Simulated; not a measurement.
# Ge6Mo2W: what a guessed cell relaxes into, part 4 of 4

The task: take a trial cell of Ge6Mo2W to zero force and stress.

DFT PBE, scalar-relativistic, plane waves, PAW. Earlier steps stand in the parts before.

**5. Relaxation on the finer mesh**

The end of the coarse run is made exact in the group found at a tolerance of 0.06 Å and reduced to its primitive cell.

Input file input.yaml:

```yaml
crystal:
  lattice:
    - [-1.6691814971, 1.6691814971, 12.4350911407]
    - [1.6691814971, -1.6691814971, 12.4350911407]
    - [1.6691814971, 1.6691814971, -12.4350911407]
  atoms:
    - { symbol: Ge, position: [0.0542262347, 0.0542262347, 0.0] }
    - { symbol: Ge, position: [0.7206625818, 0.7206625818, 0.0] }
    - { symbol: Ge, position: [0.3870587498, 0.3870587498, 0.0] }
    - { symbol: Ge, position: [0.9457737653, 0.9457737653, 0.0] }
    - { symbol: Ge, position: [0.6129412502, 0.6129412502, 0.0] }
    - { symbol: Ge, position: [0.2793374182, 0.2793374182, 0.0] }
    - { symbol: Mo, position: [0.8334274613, 0.8334274613, 0.0] }
    - { symbol: Mo, position: [0.1665725387, 0.1665725387, 0.0] }
    - { symbol: W, position: [0.5, 0.5, 0.0] }
basis:
  ecutwfc: 420
kpoints:
  mp_grid: { grid: [16, 16, 16] }
hamiltonian:
  xc: pbe
scf:
  occupations: { method: gaussian, width: 0.1 }
output:
  forces: true
  stress: true
  eigenvalues: true
  write_density: true
  write_potential: true
  elf: true
  volumetric_format: npy
relax:
  adjacent_minimum: "off"
  f_tol: 0.01
  max_steps: 80
  cell: { stress_tol: 0.05 }
```

Command:

```
$ dft run input.yaml --threads 4 --pin off --max-ram 8192MiB --backend cpu --events-out ev --progress --plain --runs-dir out
```

Log:

```text
Warning: RAYON_NUM_THREADS=4 ignored (pool sized by the plan → 4); use --threads N
basis.fft_grid_basis auto: the FFT boxes are laid along the combinations [[1, -1, 0], [0, 1, 0], [1, 0, 1]] of the cell's own vectors, 4.721, 12.657 and 3.338 Å long. The dense box has 32×90×24 points. Along the cell's own vectors, as sized, it would have 90×90×90, 10.55 times as many. Of the 16 symmetry operations that the crystal satisfies within crystal.symmetry.tolerance (time reversal apart; of a slab, those that keep its plane) the dense box along the cell's own vectors carries 16, and the one as laid loses 14 of those. basis.fft_grid_basis: typed keeps the cell's own vectors: state it where this run's energies or levels are differenced outside the engine with another run's, or held beside a run that keeps those vectors. Those combinations have planes normal to reciprocal vector 3, as the cell's own vectors have. Each planar average written beside output.write_density, output.write_potential has a row for each plane of the box: 24. The volumetric files lie along those combinations, not along the cell's own vectors: a cube or XSF file states them, and fields.json those of NumPy files.
Engine: dft, x86_64-unknown-linux-gnu
Pseudopotentials: kind: paw
Pseudopotential: Ge, paw, valence charge 14, recommended cutoff 420 eV (normal), Ge.paw
Pseudopotential: Mo, paw, valence charge 14, recommended cutoff 420 eV (normal), Mo.paw
Pseudopotential: W, paw, valence charge 14, recommended cutoff 420 eV (normal), W.paw
Functional definition: PBE
  parameter kappa = 0.804
  parameter beta = 0.06672455060314922
  exchange = pbe_x(kappa = kappa, mu = beta*pi^2/3)
  correlation = pbe_c(beta = beta)
Crystal: 9 atoms, lattice volume = 138.585 Å³
Basis set: ecut = 420 eV, 2725 PW (Γ), FFT grids on a1−a2, a2, a1+a3, exchange–correlation on 64×180×48 points (8 copies of the dense FFT grid, shifted against one another)
Bands: 76, of which v1, the nominal top of the filled ones, is band 63 counted from 1 (62 counted from 0)
Symmetry: 16 space group operations
Space group: I4/mmm (ITA 139), of the structure as read, at distance tolerance 5.2e-5 Å
k-points: 349 of 4096
Non-local potential: Ge, projectors of the file, l = 0: 2, l = 1: 2, l = 2: 3, l = 3: 1
Non-local potential: Mo, projectors of the file, l = 0: 3, l = 1: 2, l = 2: 2, l = 3: 1
Non-local potential: W, projectors of the file, l = 0: 3, l = 1: 2, l = 2: 2, l = 3: 1
PAW form: soft (Blöchl's): semilocal exchange-correlation on the pseudo side does not see the compensation charge
PAW one-centre angular grid: Ge, 590 points (default); XC on 64 Gauss nodes
PAW one-centre angular grid: Mo, 590 points (default); XC on 64 Gauss nodes
PAW one-centre angular grid: W, 590 points (default); XC on 64 Gauss nodes
Initial density: superposition of atomic densities (neutral atoms: chi_scale 0, normalization atom), corrected by the library's trained network
Initial wavefunctions: pseudopotential atomic-orbital guess
Functional: x = pbe(κ = 0.804, μ = 0.2195149727645171), c = pbe(β = 0.06672455060314922)
SCF iter   1: F=—  HF=-46067.396748 eV  |F-HF|=—  |Δ(HF+E_count)|=         —  Δρ=2.94e-3  dr2=1.43e-2  ethr=1.77e-3  ⟨swp⟩=5.7  Hψ=106577  notcnv=0  defer=50
preconditioner: auto → Kerker (q_TF=auto, 2.685 Å⁻¹)  [metal: Δε(μ)=0.003 eV  Ē_g=19.189 eV  σ=0.100 eV  W_gap=0.02  n_scr=46 (ndim 8)  ℏωp=31.9 eV  f_vac=0.000  D(μ)=2.49/eV (n_scr^D=6)]
SCF iter   2: F=—  HF=-46067.397773 eV  |F-HF|=—  |Δ(HF+E_count)|=   1.02e-3  Δρ=1.70e-3  dr2=5.82e-3  ethr=1.13e-5  ⟨swp⟩=1.0  Hψ=30819  notcnv=0  defer=66
SCF iter   3: F=—  HF=-46067.398139 eV  |F-HF|=—  |Δ(HF+E_count)|=   3.66e-4  Δρ=2.90e-4  dr2=3.77e-4  ethr=4.62e-6  ⟨swp⟩=2.0  Hψ=28158  notcnv=0  defer=66
SCF iter   4: F=—  HF=-46067.398057 eV  |F-HF|=—  |Δ(HF+E_count)|=   8.18e-5  Δρ=1.33e-4  dr2=1.05e-4  ethr=3.00e-7  ⟨swp⟩=2.0  Hψ=40593  notcnv=0  defer=66
SCF iter   5: F=—  HF=-46067.398045 eV  |F-HF|=—  |Δ(HF+E_count)|=   1.14e-5  Δρ=5.26e-5  dr2=2.11e-5  ethr=8.32e-8  ⟨swp⟩=2.6  Hψ=40936  notcnv=0  defer=66
SCF iter   6: F=—  HF=-46067.398086 eV  |F-HF|=—  |Δ(HF+E_count)|=   4.11e-5  Δρ=1.73e-5  dr2=2.80e-6  ethr=1.67e-8  ⟨swp⟩=1.5  Hψ=24855  notcnv=0  defer=66
SCF iter   7: F=—  HF=-46067.398086 eV  |F-HF|=—  |Δ(HF+E_count)|=   2.33e-7  Δρ=4.47e-6  dr2=1.69e-7  ethr=2.22e-9  ⟨swp⟩=2.0  Hψ=27109  notcnv=0  defer=66
SCF iter   8: F=-46067.398086 eV  HF=-46067.398086 eV  |F-HF|=6.40e-9  |Δ(HF+E_count)|=   8.53e-9  Δρ=1.52e-6  dr2=5.03e-9  ethr=7.94e-11  ⟨swp⟩=10.9  Hψ=159859  notcnv=0
SCF 1 converged in 8 iterations: F = -46067.398086 eV  dr2 = 5.03e-9
relax step   1: F+E_penalty+E_count = -46067.39808625 eV  Δ(F+E_penalty+E_count) = +0.000e0 eV  max|allowed force component| = 1.624e-2 eV/Å  Δτ_max = 0.0000 Å  P = +0.003 GPa  Ω = 138.585 Å³  (8 SCF iters, dr2 threshold 1.00e-7 eV, accepted)
Crystal: 9 atoms, lattice volume = 138.595 Å³
Initial density: handed on by an earlier stage of this run
Initial wavefunctions: those handed on with the density
iter 1 solved again at ethr=1.57e-8 eV; its pass at ethr=3.10e-3 eV (dr2=1.98e-5 eV) is discarded
SCF iter   1: F=—  HF=-46067.398079 eV  |F-HF|=—  |Δ(HF+E_count)|=         —  Δρ=1.36e-4  dr2=2.21e-5  ethr=1.57e-8  ⟨swp⟩=2.0  Hψ=105325  notcnv=0
preconditioner: auto → Kerker (q_TF=auto, 2.685 Å⁻¹)  [metal: Δε(μ)=0.001 eV  Ē_g=19.204 eV  σ=0.100 eV  W_gap=0.01  n_scr=46 (ndim 8)  ℏωp=31.9 eV  f_vac=0.000  D(μ)=2.56/eV (n_scr^D=6)]
SCF iter   2: F=—  HF=-46067.398058 eV  |F-HF|=—  |Δ(HF+E_count)|=   2.10e-5  Δρ=7.45e-5  dr2=8.92e-6  ethr=1.57e-8  ⟨swp⟩=1.0  Hψ=26524  notcnv=0
SCF iter   3: F=—  HF=-46067.398114 eV  |F-HF|=—  |Δ(HF+E_count)|=   5.61e-5  Δρ=1.16e-5  dr2=6.17e-7  ethr=7.08e-9  ⟨swp⟩=2.6  Hψ=40432  notcnv=0
SCF iter   4: F=—  HF=-46067.398114 eV  |F-HF|=—  |Δ(HF+E_count)|=   1.05e-7  Δρ=3.97e-6  dr2=6.29e-8  ethr=4.90e-10  ⟨swp⟩=2.4  Hψ=44255  notcnv=0
SCF iter   5: F=—  HF=-46067.398114 eV  |F-HF|=—  |Δ(HF+E_count)|=   1.73e-8  Δρ=1.67e-6  dr2=2.59e-8  ethr=4.99e-11  ⟨swp⟩=2.0  Hψ=40406  notcnv=0
SCF iter   6: F=-46067.398114 eV  HF=-46067.398114 eV  |F-HF|=6.82e-9  |Δ(HF+E_count)|=   1.95e-9  Δρ=6.23e-7  dr2=7.00e-9  ethr=1.31e-11  ⟨swp⟩=6.5  Hψ=120736  notcnv=0
SCF 2 converged in 6 iterations: F = -46067.398114 eV  dr2 = 7.00e-9
relax step   2: F+E_penalty+E_count = -46067.39811385 eV  Δ(F+E_penalty+E_count) = -2.760e-5 eV  max|allowed force component| = 6.608e-3 eV/Å  Δτ_max = 0.0014 Å  P = -0.016 GPa  Ω = 138.595 Å³  energy of the carried Pulay correction = -2.774e-6 eV  (6 SCF iters, dr2 threshold 1.65e-8 eV, accepted)
Initial wavefunctions: pseudopotential atomic-orbital guess (no wavefunctions were taken with the density)
iter 1 solved again at ethr=5.94e-9 eV; its pass at ethr=3.10e-3 eV (dr2=7.48e-6 eV) is discarded
SCF iter   1: F=—  HF=-46067.398133 eV  |F-HF|=—  |Δ(HF+E_count)|=         —  Δρ=9.48e-7  dr2=8.00e-9  ethr=5.94e-9  ⟨swp⟩=3.1  Hψ=182177  notcnv=0
preconditioner: auto → Kerker (q_TF=auto, 2.685 Å⁻¹)  [metal: Δε(μ)=0.001 eV  Ē_g=19.203 eV  σ=0.100 eV  W_gap=0.01  n_scr=46 (ndim 8)  ℏωp=31.9 eV  f_vac=0.000  D(μ)=2.56/eV (n_scr^D=6)]
SCF iter   2: F=—  HF=-46067.398118 eV  |F-HF|=—  |Δ(HF+E_count)|=   1.52e-5  Δρ=5.44e-7  dr2=4.22e-9  ethr=6.35e-12  ⟨swp⟩=2.3  Hψ=47190  notcnv=0
SCF iter   3: F=—  HF=-46067.398118 eV  |F-HF|=—  |Δ(HF+E_count)|=  1.16e-10  Δρ=2.42e-7  dr2=1.60e-9  ethr=3.35e-12  ⟨swp⟩=1.0  Hψ=26524  notcnv=0
SCF iter   4: F=—  HF=-46067.398118 eV  |F-HF|=—  |Δ(HF+E_count)|=  1.16e-10  Δρ=2.15e-7  dr2=9.09e-11  ethr=1.27e-12  ⟨swp⟩=1.1  Hψ=26550  notcnv=0
iter 5 did not close the SCF: its close was put off for the readings that it lacked (scf_convergence_deferred on its scf_iter line)
SCF iter   5: F=-46067.398118 eV  HF=-46067.398118 eV  |F-HF|=0.00e0  |Δ(HF+E_count)|=  7.28e-12  Δρ=1.11e-7  dr2=2.55e-11  ethr=1.00e-12  ⟨swp⟩=1.0  Hψ=26524  notcnv=0
iter 6 did not close the SCF: its close was put off for the readings that it lacked (scf_convergence_deferred on its scf_iter line)
SCF iter   6: F=-46067.398118 eV  HF=-46067.398118 eV  |F-HF|=1.46e-11  |Δ(HF+E_count)|=  7.28e-12  Δρ=1.66e-8  dr2=7.65e-13  ethr=1.00e-12  ⟨swp⟩=1.0  Hψ=26524  notcnv=0
iter 7 did not close the SCF: its close was put off for the readings that it lacked (scf_convergence_deferred on its scf_iter line)
SCF iter   7: F=-46067.398118 eV  HF=-46067.398118 eV  |F-HF|=0.00e0  |Δ(HF+E_count)|=  1.46e-11  Δρ=6.56e-9  dr2=1.12e-13  ethr=1.00e-12  ⟨swp⟩=1.0  Hψ=26524  notcnv=0
iter 8 did not close the SCF: its close was put off for the readings that it lacked (scf_convergence_deferred on its scf_iter line)
SCF iter   8: F=-46067.398118 eV  HF=-46067.398118 eV  |F-HF|=7.28e-12  |Δ(HF+E_count)|=  7.28e-12  Δρ=3.74e-9  dr2=2.25e-14  ethr=1.00e-12  ⟨swp⟩=1.0  Hψ=26524  notcnv=0
SCF iter   9: F=-46067.398118 eV  HF=-46067.398118 eV  |F-HF|=0.00e0  |Δ(HF+E_count)|=  7.28e-12  Δρ=9.61e-10  dr2=3.28e-15  ethr=1.00e-12  ⟨swp⟩=2.5  Hψ=72398  notcnv=0
SCF 3 converged in 9 iterations: F = -46067.398118 eV  dr2 = 3.28e-15
relax step   3: F+E_penalty+E_count = -46067.39811782 eV  Δ(F+E_penalty+E_count) = -3.962e-6 eV  max|allowed force component| = 6.612e-3 eV/Å  Δτ_max = 0.0000 Å  P = -0.016 GPa  Ω = 138.595 Å³  stress off target by 3.74e-2 GPa  SCF on the basis re-selected at this cell (its energy is not comparable with the rows above)  (9 SCF iters)
basis re-selected at this cell: Δ(F+E_penalty+E_count) = -3.962e-6 eV, ΔP = -0.000 GPa vs the last step (what re-selecting the basis moved, of the pressure what is left beyond the Pulay correction that the steps carried, after the strain that the cell walked since its last selection, with what the two solves' SCF thresholds leave and, on support functions, any second-order correction that the steps lacked; it is no measure of the basis error at this ecutwfc). This SCF's stress stands 3.74e-2 GPa from its target on what of the cell is left free (relax.cell.stress_tol is 5.00e-2 GPa) and its largest allowed force component is 6.61e-3 eV/Å (relax.f_tol is 1.00e-2 eV/Å): within both
SCF converged after 9 iterations
Free energy (F): -46067.398118 eV
Harris-Foulkes:  -46067.398118 eV  (|F-HF|=0.00e0)
Internal energy: -46067.385308 eV  (E = F + TS)
E sigma→0 (E₀):  -46067.391713 eV
Entropy (-TS):   -0.012810 eV (-1.423 meV/atom)
Fermi energy:    16.814514 eV
--- Per-component energies (eV) ---
  E_band       = -597.490666
  E_kinetic    = 2010.603571
  E_local      = -13938.618886  (includes V_loc(G=0)·N_el)
  E_nonlocal   = 2801.208587
  E_hartree    = 5957.753694
  E_xc         = -1092.876975
  E_vxc        = -1092.523353  (∫ρ·V_xc dr)
  E_paw        = -27086.933710  (= ΣΔE_a)
  E_vpaw       = -2293.670022  (= ΣTr[D̂ρ^β])
  E_aug_tail   = 0.002052  (compensation charges beyond the density's cutoff)
  E_ewald      = -14718.523639
  E_smearing   = -0.012810  (= −TS)
  E_closure    = 0.000000  (closes the sum)
  Σ components = -46067.398118   (vs F -46067.398118, Δ=0.00e0)
--- Forces (eV/Å), atoms counted from 1 ---
  atom   1  Ge     0.00000000     0.00000000    -0.00661204
  atom   2  Ge     0.00000000     0.00000000     0.00306063
  atom   3  Ge     0.00000000     0.00000000    -0.00044514
  atom   4  Ge    -0.00000000     0.00000000     0.00661204
  atom   5  Ge    -0.00000000     0.00000000     0.00044514
  atom   6  Ge    -0.00000000     0.00000000    -0.00306063
  atom   7  Mo    -0.00000000     0.00000000     0.00071496
  atom   8  Mo     0.00000000     0.00000000    -0.00071496
  atom   9  W     -0.00000000     0.00000000     0.00000000
  max |Σ_I F_I| component: 2.39e-18 eV/Å
--- Stress (GPa, compression-positive) ---
       -0.037405       0.000000      -0.000000
        0.000000      -0.037405       0.000000
       -0.000000       0.000000       0.027674
  P = ⅓ Tr σ = -0.0157 GPa (-0.157 kbar)
--- Band table (eV; the first three rows and the last of 349) ---
  k-point 0: bands = ["-57.1557", "-44.0498", "-44.0496", "-21.4038", "-21.3951", "-21.3951", "-18.1633", "-18.1585", "-18.1232", "-18.1232", "-18.1232", "-18.1232", "-7.9171", "-7.9144", "-7.8867", "-7.8831", "-7.8805", "-7.8763", "-7.8709", "-7.8709", "-7.8693", "-7.8652", "-7.8652", "-7.8628", "-7.8550", "-7.8330", "-7.8330", "-7.8034", "-7.7964", "-7.7948", "-7.7948", "-7.7910", "-7.7800", "-7.7663", "-7.7663", "-7.7619", "-7.7585", "-7.7574", "-7.7574", "-7.7534", "-7.7465", "-7.7460", "3.2791", "4.2882", "4.3678", "7.3589", "7.5725", "10.9087", "12.0027", "13.9677", "14.1210", "14.2510", "14.5344", "14.5344", "15.2837", "15.3120", "15.3421", "15.3421", "15.3917", "15.3917", "17.2045", "17.2196", "17.5736", "17.6158", "17.6158", "17.6675", "17.7756", "17.7756", "17.8492", "19.4109", "20.3145", "20.3145", "20.3564", "21.7277", "21.7277", "21.8970"]
  k-point 1: bands = ["-57.1554", "-44.0490", "-44.0489", "-21.4026", "-21.4001", "-21.3997", "-18.1617", "-18.1571", "-18.1290", "-18.1290", "-18.1284", "-18.1284", "-7.9159", "-7.9132", "-7.8855", "-7.8819", "-7.8815", "-7.8782", "-7.8724", "-7.8690", "-7.8685", "-7.8665", "-7.8642", "-7.8622", "-7.8562", "-7.8350", "-7.8326", "-7.8016", "-7.8006", "-7.7963", "-7.7921", "-7.7893", "-7.7807", "-7.7699", "-7.7648", "-7.7629", "-7.7592", "-7.7573", "-7.7558", "-7.7509", "-7.7449", "-7.7436", "3.3927", "4.3925", "4.4677", "7.4492", "7.6554", "11.0110", "11.8031", "13.8358", "13.9834", "14.2612", "14.3062", "14.7883", "14.8207", "14.9536", "15.2893", "15.3004", "15.3119", "15.3462", "16.7775", "16.7872", "16.9372", "17.6190", "17.7010", "17.7565", "17.7577", "18.6863", "18.6874", "18.9565", "20.0161", "20.3465", "20.5197", "21.1865", "22.2781", "22.3928"]
  k-point 2: bands = ["-57.1545", "-44.0468", "-44.0467", "-21.4142", "-21.4127", "-21.3993", "-18.1573", "-18.1533", "-18.1455", "-18.1453", "-18.1434", "-18.1433", "-7.9123", "-7.9095", "-7.8880", "-7.8846", "-7.8840", "-7.8794", "-7.8767", "-7.8676", "-7.8668", "-7.8646", "-7.8613", "-7.8570", "-7.8536", "-7.8390", "-7.8307", "-7.8059", "-7.7999", "-7.7948", "-7.7940", "-7.7859", "-7.7800", "-7.7761", "-7.7698", "-7.7615", "-7.7565", "-7.7543", "-7.7523", "-7.7484", "-7.7419", "-7.7412", "3.7279", "4.6998", "4.7631", "7.6990", "7.8801", "11.2882", "11.4092", "13.4708", "13.6025", "13.7395", "13.8157", "14.0806", "14.3196", "15.2129", "15.2248", "15.2321", "15.2375", "15.4142", "15.8960", "16.2238", "16.2863", "17.6374", "17.7159", "17.9343", "17.9555", "18.3131", "19.7066", "19.7130", "19.9813", "20.4025", "20.5289", "20.8346", "22.2977", "22.4429"]
  k-point 348: bands = ["-57.1557", "-44.0498", "-44.0496", "-21.4037", "-21.3951", "-21.3951", "-18.1632", "-18.1585", "-18.1232", "-18.1232", "-18.1231", "-18.1231", "-7.9305", "-7.8872", "-7.8840", "-7.8823", "-7.8801", "-7.8779", "-7.8768", "-7.8755", "-7.8755", "-7.8696", "-7.8626", "-7.8533", "-7.8533", "-7.8437", "-7.8437", "-7.7957", "-7.7919", "-7.7835", "-7.7835", "-7.7803", "-7.7799", "-7.7798", "-7.7773", "-7.7773", "-7.7624", "-7.7579", "-7.7542", "-7.7542", "-7.7461", "-7.7373", "3.4304", "3.7039", "5.0756", "6.3531", "9.2171", "9.3303", "13.8109", "13.8245", "13.9566", "14.1582", "14.2245", "14.7231", "14.7231", "14.7663", "14.7663", "15.2448", "16.3413", "16.3413", "16.4009", "16.4009", "17.2049", "17.2192", "17.5736", "17.8877", "17.9468", "19.1088", "19.1088", "19.3073", "19.3073", "19.5256", "20.8901", "21.6377", "22.0507", "22.2435"]
--- Relaxed structure (2 steps of the walk, 2 accepted, 1 SCFs on fresh bases) ---
  F+E_penalty+E_count = -46067.39811782 eV   max|allowed force component| = 6.612e-3 eV/Å   (the final SCF, on the basis selected at the relaxed cell)
  cell:  # Å, volume = 138.5945 Å³
    - [-1.669557077879872, 1.669557077879872, 12.43035339290538]
    - [1.669557077879872, -1.669557077879872, 12.43035339290538]
    - [1.669557077879872, 1.669557077879872, -12.43035339290538]
  atoms:
    - { symbol: Ge, position: [0.05428206495854543, 0.05428206495854543, -2.8617198287458924e-35] }
    - { symbol: Ge, position: [0.7206145474590476, 0.7206145474590476, 4.900654969554043e-35] }
    - { symbol: Ge, position: [0.38709956798172573, 0.38709956798172573, 1.8971432447095738e-35] }
    - { symbol: Ge, position: [0.9457179350414546, 0.9457179350414546, -3.1382022152977237e-36] }
    - { symbol: Ge, position: [0.6129004320182744, 0.6129004320182744, 2.499240598252144e-35] }
    - { symbol: Ge, position: [0.2793854525409525, 0.2793854525409525, 3.687329600021226e-35] }
    - { symbol: Mo, position: [0.8334395754927985, 0.8334395754927985, 4.1648099400117243e-35] }
    - { symbol: Mo, position: [0.16656042450720168, 0.16656042450720168, 7.72425609609806e-36] }
    - { symbol: W, position: [0.5000000000000001, 0.5000000000000001, 8.460626548313261e-36] }
```

Wall time 5.3 min (4 threads of Intel Xeon at 2.70GHz, shared host); peak memory 2.5 GiB.

Relaxation path:

```
step  E - E(step 1) (eV/cell)  largest force component (eV/Å)  pressure (GPa)  volume (Å³)
   1                   0.0000                          0.0162            0.00       138.58
   2                   0.0000                          0.0066           -0.02       138.59
   3                   0.0000                          0.0066           -0.02       138.59
```

Step 1 is the start. Step 3 repeats the geometry before it on a plane-wave basis chosen anew for that cell, so its energy need not be comparable with the rows above.

Lengths and angles in the start's conventional setting:

|  | before | after | change |
| --- | --- | --- | --- |
| a (Å) | 3.338 | 3.339 | 0.0 % |
| b (Å) | 3.338 | 3.339 | 0.0 % |
| c (Å) | 24.870 | 24.861 | 0.0 % |
| volume (Å³/atom) | 15.40 | 15.40 | 0.0 % |
| shortest distance (Å) | 2.679 | 2.678 | 0.0 % |
| space group (0.01 Å) | I4/mmm | I4/mmm | same |

Forces and stress were held to the start's 16 operations: a distortion of lower symmetry was not tested.

The maps below are laid out on this run's own conventional cell (a, b, c = 3.339, 3.339, 24.861 Å).

Density in a lattice plane of the grid's cell (edges 3.34 and 24.86 Å, at 0.000 of the third edge), which holds Ge and Mo and W.

Values in e/Å³, 12 rows by 6 columns:
```
1.30 0.54 0.19 0.11 0.19 0.54
6.32 4.19 0.39 0.19 0.39 4.19
1.21 0.53 0.19 0.11 0.19 0.53
0.30 0.26 0.21 0.19 0.21 0.26
1.17 0.53 0.19 0.11 0.19 0.53
3.55 4.00 0.41 0.21 0.41 4.00
1.17 0.53 0.19 0.11 0.19 0.53
0.30 0.26 0.21 0.19 0.21 0.26
1.21 0.53 0.19 0.11 0.19 0.53
6.32 4.19 0.39 0.19 0.39 4.19
1.30 0.54 0.19 0.11 0.19 0.54
0.31 0.26 0.23 0.21 0.23 0.26
```
Columns run along the first of these edges and rows up along the second, over one cell in 6 and 12 even steps from the bottom left corner. Atoms in the plane (fractional): Ge at (0.00, 0.05), Ge at (0.00, 0.72), Ge at (0.00, 0.39), Ge at (0.00, 0.95), Ge at (0.00, 0.61), Ge at (0.00, 0.28), Mo at (0.00, 0.83), Mo at (0.00, 0.17), W at (0.00, 0.50).

ELF in the same plane.

Ten even steps from ' ' (0.00) to '@' (0.67):
```
  ::++--++::
####--..--##
@@@@::++::@@
**==--++--==
==++--..--++
..==##++##==
==++**++**++
  --==..==--
--====--====
  @@::++::@@
--====--====
  --==..==--
==++**++**++
..==##++##==
==++--..--++
**==--++--==
@@@@::++::@@
####--..--##
  ::++--++::
==++++++++++
```
Columns run along the first of these edges and rows up along the second, over one cell in 6 and 20 even steps from the bottom left corner. Atoms in the plane (fractional): Ge at (0.00, 0.05), Ge at (0.00, 0.72), Ge at (0.00, 0.39), Ge at (0.00, 0.95), Ge at (0.00, 0.61), Ge at (0.00, 0.28), Mo at (0.00, 0.83), Mo at (0.00, 0.17), W at (0.00, 0.50).

Both are smooth fields of the valence electrons: close to the nuclei they are not physical.

The highest ELF values outside the cores: 0.56 on the Ge–W line, 1.2 Å from Ge; 0.54 on the Ge–Mo line, 1.2 Å from Ge; 0.51 beside Ge, off the lines to its neighbours, 1.3 Å from Ge.

**6. What came out**

What follows sums up all 4 parts. Changes of volume or cell count from the first structure of part 1.

```
                              quantity                                                                       value
symmetry at the end (tolerance 0.05 Å)                                                space group I4/mmm (No. 139)
                     conventional cell  a = 3.339 Å, b = 3.339 Å, c = 24.861 Å, α = 90.00°, β = 90.00°, γ = 90.00°
                                volume                                                               15.40 Å³/atom
              energy over the elements                                                               -0.07 eV/atom
                       gap on the mesh                                                                none (metal)
```

**Reading.** The space group I4/mmm (No. 139) is kept, and the volume per atom shrinks by 18.0 % from the first guess. A negative formation energy is needed for stability but isn't enough; other structures and compounds were not set against it here. No finished test with a distortion of lower symmetry is shown, so the end may be a saddle point. Spin-orbit coupling is left out for W. Other magnetic orders were not searched.
